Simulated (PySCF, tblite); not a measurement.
# C5H6BBr: geometry, infrared bands and NMR shifts

Aim: predict the infrared bands and NMR shifts of C5H6BBr (`C=C1C=C(BBr)C1`).

Computed with tblite 0.8.0 and PySCF 2.14.0, with density-fitted response routines of our own, on a single molecule in the gas phase. Atoms count from 0, in the outputs and in this text.

## Step 1: Starting geometry

13 atoms, charge 0, multiplicity 1; geometry from: force field or distance geometry start.

Bonds of the start (Å): C0–C1 1.31, C1–C2 1.46, C2–C3 1.32, C3–B4 1.56, B4–Br5 2.00, C3–C6 1.49, C6–C1 1.49, C0–H7 1.07, C0–H8 1.10, C2–H9 1.08, B4–H10 1.18, C6–H11 1.12, C6–H12 1.11.

## Step 2: Relaxing the molecule with GFN2-xTB

What the job is given:

```
{"job": {"kind": "relax", "xc": "GFN2-xTB", "basis": "xTB"}, "charge": 0, "multiplicity": 1}
C     -2.382200     0.495800     0.177200
C     -1.116900     0.173700     0.069600
C      0.065600     0.851900    -0.458900
C      0.879500    -0.147100    -0.169800
B      2.413000    -0.351400    -0.363800
Br     3.593500     1.245800    -0.594500
C     -0.217900    -0.966100     0.421700
H     -3.075500    -0.180300     0.629600
H     -2.758700     1.459600    -0.188800
H      0.216300     1.813200    -0.928200
H      2.894800    -1.313800     0.113200
H     -0.373600    -1.869800    -0.225300
H     -0.142100    -1.211100     1.500200
```

Launch:

```
> OMP_NUM_THREADS=1 python probes_run.py task.json out
```

The driver reads the jobs from task.json and runs them one after another.

The program printed:

```text
step      E/eV     max force
  0    -517.57841    3.266
  1    -517.76343    1.923
  2    -517.86006    1.045
  3    -517.94862    0.991
  4    -517.97537    0.701
  5    -517.99517    0.389
  6    -518.00451    0.273
  7    -518.00917    0.161
  8    -518.01126    0.123
  9    -518.01275    0.128
 10    -518.01380    0.088
 11    -518.01454    0.082
 12    -518.01515    0.078
 13    -518.01570    0.067
 14    -518.01629    0.064
 15    -518.01696    0.069
 16    -518.01768    0.071
 17    -518.01833    0.064
 18    -518.01890    0.069
 19    -518.01938    0.053
 20    -518.01976    0.047
 21    -518.02001    0.042
 22    -518.02021    0.039
 23    -518.02043    0.047
 24    -518.02072    0.061
 25    -518.02110    0.069
 26    -518.02152    0.059
 27    -518.02194    0.064
 28    -518.02231    0.062
 29    -518.02266    0.057
 30    -518.02309    0.062
 31    -518.02367    0.063
 32    -518.02440    0.069
 33    -518.02509    0.063
 34    -518.02556    0.042
 35    -518.02582    0.036
 36    -518.02603    0.037
 37    -518.02625    0.041
 38    -518.02644    0.037
 39    -518.02657    0.029
 40    -518.02668    0.030
 41    -518.02681    0.037
 42    -518.02692    0.029
 43    -518.02700    0.015
 44    -518.02703    0.013
 45    -518.02705    0.015
 46    -518.02708    0.018
 47    -518.02710    0.014
 48    -518.02712    0.008
```

Step by step: (not every step is listed)

| step | energy from step 0 (eV) | largest force (eV/Å) |
| --- | --- | --- |
| 0 | 0.0000 | 3.2663 |
| 1 | -0.1850 | 1.9226 |
| 2 | -0.2817 | 1.0455 |
| 3 | -0.3702 | 0.9912 |
| 4 | -0.3970 | 0.7007 |
| 5 | -0.4168 | 0.3892 |
| 6 | -0.4261 | 0.2733 |
| 7 | -0.4308 | 0.1611 |
| 8 | -0.4329 | 0.1233 |
| 11 | -0.4361 | 0.0820 |
| 14 | -0.4379 | 0.0638 |
| 17 | -0.4399 | 0.0642 |
| 20 | -0.4414 | 0.0467 |
| 23 | -0.4420 | 0.0467 |
| 26 | -0.4431 | 0.0587 |
| 29 | -0.4443 | 0.0571 |
| 32 | -0.4460 | 0.0688 |
| 35 | -0.4474 | 0.0362 |
| 38 | -0.4480 | 0.0372 |
| 41 | -0.4484 | 0.0372 |
| 43 | -0.4486 | 0.0151 |
| 44 | -0.4486 | 0.0130 |
| 45 | -0.4486 | 0.0152 |
| 46 | -0.4487 | 0.0177 |
| 47 | -0.4487 | 0.0142 |
| 48 | -0.4487 | 0.0080 |

Close pairs (by a distance rule), those that changed most:

| bond | before (Å) | after (Å) | change (Å) |
| --- | --- | --- | --- |
| B4–Br5 | 1.999 | 1.875 | -0.124 |
| C2–C3 | 1.321 | 1.366 | +0.045 |
| C3–B4 | 1.559 | 1.520 | -0.039 |
| C3–C6 | 1.492 | 1.528 | +0.037 |
| C6–H11 | 1.122 | 1.089 | -0.033 |
| C1–C6 | 1.494 | 1.522 | +0.028 |
| C0–H8 | 1.098 | 1.077 | -0.020 |
| C6–H12 | 1.109 | 1.089 | -0.019 |

The end geometry stands in the next job.

## Step 3: Infrared spectrum with GFN2-xTB

What the job is given:

```
{"job": {"kind": "ir", "xc": "GFN2-xTB", "basis": "xTB"}, "charge": 0, "multiplicity": 1}
C     -2.389268     0.480596     0.131776
C     -1.093370     0.216461     0.057448
C      0.091368     0.927272    -0.381075
C      0.934944    -0.105927    -0.087712
B      2.437056    -0.308737    -0.203325
Br     3.490474     1.080818    -0.892720
C     -0.217644    -0.978084     0.408377
H     -3.091754    -0.242100     0.511685
H     -2.789289     1.428735    -0.187304
H      0.242266     1.912634    -0.786581
H      2.973945    -1.298925     0.121218
H     -0.407384    -1.877471    -0.175893
H     -0.185733    -1.234785     1.466377
```

The program printed:

```text
mode    cm-1     km/mol
  1      69.6      1.46
  2      91.5      1.83
  3     110.2      4.34
  4     256.0      2.30
  5     305.9      0.02
  6     369.3      0.04
  7     469.3      3.27
  8     641.6     15.73
  9     657.8      0.58
 10     685.5    102.62
 11     716.7     13.07
 12     838.4     17.11
 13     840.2     10.01
 14     894.2     14.81
 15     928.3      1.43
 16     973.9      2.08
 17    1011.4      4.37
 18    1041.9     12.48
 19    1041.9     99.60
 20    1121.8     12.10
 21    1171.6     84.84
 22    1226.1     14.79
 23    1262.5     54.82
 24    1400.0      0.35
 25    1446.7      3.61
 26    1542.8    193.24
 27    1746.6      6.97
 28    2636.3     99.37
 29    2990.0     27.36
 30    3004.6     32.88
 31    3098.4      8.37
 32    3113.6     28.78
 33    3126.5     26.72
```

Which atoms move in the most intense modes:

| cm⁻¹ | km/mol | atoms |
| --- | --- | --- |
| 686 | 102.6 | H10 55 %, B4 34 % |
| 1042 | 99.6 | H10 34 %, C6 21 %, B4 10 %, H12 10 % |
| 1172 | 84.8 | H11 28 %, H12 28 %, C6 17 % |
| 1262 | 54.8 | C3 37 %, C2 15 %, C1 14 %, C6 12 % |
| 1543 | 193.2 | C3 51 %, C2 34 % |
| 2636 | 99.4 | H10 92 % |
| 3005 | 32.9 | H12 48 %, H11 48 % |
| 3114 | 28.8 | H9 91 % |

## Step 4: NMR shieldings: PBE0/pcSseg-1

Settings changed since step 3:

```diff
@@ -1,2 +1,2 @@
-{"job": {"kind": "ir", "xc": "GFN2-xTB", "basis": "xTB"}, "charge": 0, "multiplicity": 1}
+{"job": {"kind": "nmr", "xc": "PBE0", "basis": "pcSseg-1"}, "charge": 0, "multiplicity": 1}
 C     -2.389268     0.480596     0.131776
```

Level: GIAO PBE0/pcSseg-1 NMR shielding, non-relativistic, gas phase.

The program printed:

```text
coarse grid: 53248 points
cycle   1  E = -2792.2009073998  dE = -1.637e-01  |g| = 7.386e-01  |ddm| = 3.518e+00
cycle   2  E = -2792.2066010291  dE = -5.694e-03  |g| = 4.468e-01  |ddm| = 6.500e-01
cycle   3  E = -2792.2299677850  dE = -2.337e-02  |g| = 1.432e-01  |ddm| = 4.368e-01
cycle   4  E = -2792.2341063172  dE = -4.139e-03  |g| = 5.110e-02  |ddm| = 1.744e-01
cycle   5  E = -2792.2347377171  dE = -6.314e-04  |g| = 1.601e-02  |ddm| = 5.712e-02
cycle   6  E = -2792.2348175579  dE = -7.984e-05  |g| = 2.125e-03  |ddm| = 1.823e-02
cycle   7  E = -2792.2348182650  dE = -7.071e-07  |g| = 1.350e-03  |ddm| = 2.743e-03
final grid: 112560 points
cycle   8  E = -2792.2348345255  dE =  8.480e-07  |g| = 2.305e-03  |ddm| = 3.060e-03
cycle   9  E = -2792.2348316480  dE =  2.877e-06  |g| = 4.079e-03  |ddm| = 5.054e-03
cycle  10  E = -2792.2348358392  dE = -4.191e-06  |g| = 2.271e-04  |ddm| = 3.367e-03
cycle  11  E = -2792.2348358529  dE = -1.375e-08  |g| = 3.694e-05  |ddm| = 2.359e-04
cycle  12  E = -2792.2348358533  dE = -3.383e-10  |g| = 1.047e-05  |ddm| = 4.193e-05
converged SCF energy = -2792.2348358533

GIAO shielding tensors (ppm)
atom      isotropic    diamagn.    paramagn.     s11        s22        s33       span
  0 C       68.418     253.241    -184.823    -23.552     65.226    163.581    187.134
  1 C       31.857     260.859    -229.002    -78.517     25.246    148.841    227.358
  2 C       20.735     251.385    -230.651    -81.132     -1.010    144.346    225.477
  3 C       22.644     254.347    -231.703    -96.853      6.354    158.431    255.285
  4 B       38.259     190.530    -152.271     -2.157      5.818    111.116    113.272
  5 Br    2151.767    3123.679    -971.911   1417.398   2118.482   2919.422   1502.024
  6 C      147.151     247.474    -100.323    139.730    143.370    158.354     18.624
  7 H       26.310      29.691      -3.381     24.004     25.273     29.653      5.650
  8 H       26.021      29.777      -3.756     23.803     24.951     29.309      5.507
  9 H       23.879      33.510      -9.630     21.807     22.653     27.179      5.372
 10 H       24.803      28.057      -3.254     21.589     23.425     29.396      7.807
 11 H       28.452      29.717      -1.265     25.612     27.340     32.404      6.792
 12 H       28.454      29.734      -1.280     25.602     27.352     32.408      6.806
```

Wall time 35 s (1 thread of Arm Neoverse V1, shared host); peak memory 0.83 GiB.

The references, computed at this level on geometries of the same kind, shield at (ppm): 1H TMS 31.72, 13C TMS 186.9, 11B BF3·OEt2 100.1, 79Br HBr 2622. Their shielding less the atom's gives the shift. The references are single molecules in the gas phase. Atoms listed in one row are averaged.

| atoms | environment | σ (ppm) | δ (ppm) | δ scaled to CDCl3 |
| --- | --- | --- | --- | --- |
| C2 | alkene CH | 20.7 | 166.2 | 160.3 |
| C3 | fully substituted alkene carbon | 22.6 | 164.3 | 158.4 |
| C1 | fully substituted alkene carbon | 31.9 | 155.1 | 149.4 |
| C0 | terminal =CH2 carbon | 68.4 | 118.5 | 113.7 |
| C6 | allylic sp3 CH2 | 147.2 | 39.8 | 36.9 |
| H9 | hydrogen on an alkene CH | 23.88 | 7.84 | 7.49 |
| H10 | hydrogen on a boron bonded to C, Br | 24.80 | 6.91 | – |
| H8 | hydrogen on a terminal =CH2 carbon | 26.02 | 5.70 | 5.48 |
| H7 | hydrogen on a terminal =CH2 carbon | 26.31 | 5.41 | 5.20 |
| H11, H12 | hydrogen on an allylic sp3 CH2 | 28.45 | 3.26 | 3.18 |
| B4 | boron bonded to C, Br, H | 38.3 | 61.8 | – |
| Br5 | bromine bonded to B | 2152 | 470 | – |

The scaled column applies a straight-line fit of computed shieldings to shifts measured in CDCl3, with any fitted terms for Cl, Br or S neighbours (root-mean-square error 0.16 ppm for H, 1.9 ppm for C).

Charges from the same density, by scheme (e):

| atoms | Mulliken | IAO | Hirshfeld | ESP fit |
| --- | --- | --- | --- | --- |
| C0 | -0.03 | -0.32 | -0.09 | -0.65 |
| C1 | -0.32 | 0.03 | 0.00 | 0.41 |
| C2 | 0.03 | -0.09 | -0.02 | -0.43 |
| C3 | -0.35 | -0.12 | -0.08 | 0.25 |
| B4 | 0.36 | -0.02 | 0.10 | 0.00 |
| Br5 | -0.22 | 0.00 | -0.04 | -0.10 |
| C6 | -0.05 | -0.27 | -0.07 | -0.43 |

Mayer bond orders: C0–C1 1.90, C1–C2 1.06, C2–C3 1.60, C3–B4 1.05, B4–Br5 1.13, C3–C6 1.05, C6–C1 1.02.

Ring of atoms C1, C2, C3, C6: NICS(0) 4.4, NICS(1) -2.9, NICS(1)zz 0.4 ppm (means of both faces).

Orbitals, density, ELF and potential are computed afterwards from the orbital file.

Frontier orbitals at PBE0/pcSseg-1, with the share of their density that lies nearest to each atom:

| orbital | energy (eV) | lies on |
| --- | --- | --- |
| HOMO | -7.17 | C0, C3 about 25 % each; C1, C2 about 13 % each; Br5 10 % |
| LUMO | -2.60 | B4 30 %; C2 18 %; C0, C3 about 12 % each |

ELF in a plane through or near 11 of the atoms.

Values, 10 rows by 14 columns:
```
0.00 0.00 0.00 0.00 0.00 0.00 0.00 0.00 0.00 0.00 0.00 0.00 0.00 0.00
0.00 0.00 0.00 0.00 0.00 0.00 0.00 0.00 0.00 0.00 0.00 0.00 0.00 0.00
0.00 0.00 0.00 0.04 0.02 0.00 0.03 0.07 0.03 0.00 0.00 0.00 0.00 0.00
0.00 0.00 0.54 1.00 0.94 0.01 0.29 0.68 0.26 0.01 0.37 0.15 0.00 0.00
0.00 0.00 0.07 0.98 0.73 0.69 0.92 0.15 0.84 0.21 0.99 0.98 0.01 0.00
0.00 0.30 0.52 0.63 0.20 0.87 0.52 0.52 0.65 0.65 0.35 0.20 0.00 0.00
0.01 0.65 0.84 0.59 0.64 0.06 0.61 0.20 0.48 0.40 1.00 0.72 0.00 0.00
0.00 0.37 0.78 0.36 0.86 0.02 0.98 0.99 0.10 0.05 0.97 0.32 0.00 0.00
0.00 0.01 0.17 0.45 0.42 0.00 0.45 0.68 0.01 0.00 0.00 0.00 0.00 0.00
0.00 0.00 0.00 0.00 0.00 0.00 0.00 0.00 0.00 0.00 0.00 0.00 0.00 0.00
```
The map spans 12.1 Å across and 9.4 Å up, centred on the molecule. Atoms in the plane (x, y in Å): C0 (2.4, -0.3), C1 (1.1, -0.1), C2 (0.0, -1.0), C3 (-0.9, 0.0), B4 (-2.5, 0.1), Br5 (-3.5, -1.5), C6 (0.2, 1.1), H7 (3.1, 0.6), H8 (2.9, -1.3), H9 (-0.1, -2.1), H10 (-3.1, 1.1).

On the surface of density 0.002 e/bohr³ the electrostatic potential runs from -0.56 V near Br5 to 0.97 V near H9.

## Step 5: What came out

```
                                                              quantity                                 value
                             strongest single infrared mode (GFN2-xTB)                 1543 cm⁻¹, 193 km/mol
                                          zero-point energy (GFN2-xTB)                         58.4 kcal/mol
                                13C shifts against TMS (PBE0/pcSseg-1)  166.2, 164.3, 155.1, 118.5, 39.8 ppm
1H shifts against TMS (PBE0/pcSseg-1, means over atoms taken as alike)      7.84, 6.91, 5.70, 5.41, 3.26 ppm
                           11B shifts against BF3·OEt2 (PBE0/pcSseg-1)                              61.8 ppm
                               79Br shifts against HBr (PBE0/pcSseg-1)                               470 ppm
                                 surface potential, least and greatest                    -0.56 V and 0.97 V
```

Over 48 steps the energy fell by 0.449 eV; of the close pairs, B4–Br5 changed most, 1.999 to 1.875 Å. All 33 modes are real, so the xTB geometry is a minimum. The strongest single mode, at 1543 cm⁻¹, moves mainly C3 and C2. Unscaled tight-binding wavenumbers are off by several per cent, some by more. Its intensities can rank the bands wrongly. H9 (hydrogen on an alkene CH) lies farthest downfield among hydrogen, at 7.84 ppm; attached to an sp2 carbon and in the plane of the double bond. At PBE0/pcSseg-1: Shielding is most anisotropic at Br5 (span 1502 ppm, paramagnetic term -972 ppm). By nearest atom (PBE0/pcSseg-1), the HOMO sits on C0, C3 about 25 % each; C1, C2 about 13 % each and the LUMO on B4 30 %; C2 18 %. Spin-orbit coupling is left out, which matters for shieldings and couplings at and beside the heavy atoms.
